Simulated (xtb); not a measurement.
# SnNH5Te (SMILES [NH2][SnH2][TeH]) in xtb

Aim: ionisation and attachment energies of SnNH5Te.

The calculation is run with xtb 6.7.1.

2 further runs of the same task are left out: 2 set aside as unsound or not needed.

## (1) The system as given

SnNH5Te: 8 atoms, total charge 0, spin state singlet. SMILES: `[NH2][SnH2][TeH]`. At this shape a bond of the SMILES string is far longer than usual.

Bond lengths: N1–Sn2 2.028 Å, Sn2–Te3 2.671 Å, N1–H4 1.010 Å, N1–H5 1.011 Å, Sn2–H7 1.717 Å, Te3–H8 1.635 Å. Angles: N1–Sn2–Te3 106.9°, N1–Sn2–H7 114.1°, Te3–Sn2–H7 112.6°, Sn2–N1–H4 114.5°, Sn2–N1–H5 114.9°, Sn2–Te3–H8 89.8°, H4–N1–H5 106.7°.

## (2) The job

Contents of .CHRG:

```
0
```

Contents of .UHF:

```
0
```

Contents of struc.xyz:

```xyz
8
start
N     -0.814363     0.003676    -1.427144
Xx     0.855107    -0.011244    -0.275394
Te     1.564307    -2.568524     0.031036
H     -1.176603     0.924326    -1.628874
H     -0.724123    -0.473314    -2.313844
H      0.073350     1.229730     1.790880
H      2.133797     0.960806    -0.882594
H      0.004967    -3.018064    -0.170894
```

The run is started by

```sh
$ xtb struc.xyz --iterations 60 --vip --wbo --gfn 2 --parallel 1 | tee xtb.out
```

What it wrote:

```text
* xtb version 6.7.1
########################################################################
[ERROR] Program stopped due to fatal error
-2- reading geometry input 'struc.xyz' failed
-1- Error: Cannot map symbol to atomic number
 --> struc.xyz:4:1-2
  |
4 | Xx     0.855107    -0.011244    -0.275394
  | ^^ unknown element
  |
########################################################################
```

Standard error:

```text
ERROR STOP
Error termination. Backtrace:
abnormal termination of xtb
```

Wall time 0.042 s (1 thread of Intel Xeon 6975P-C (Granite Rapids), shared host).

## (3) Reading the log

The input was rejected.

The log says `| ^^ unknown element`. The fault: the input names an element that the program doesn't know.
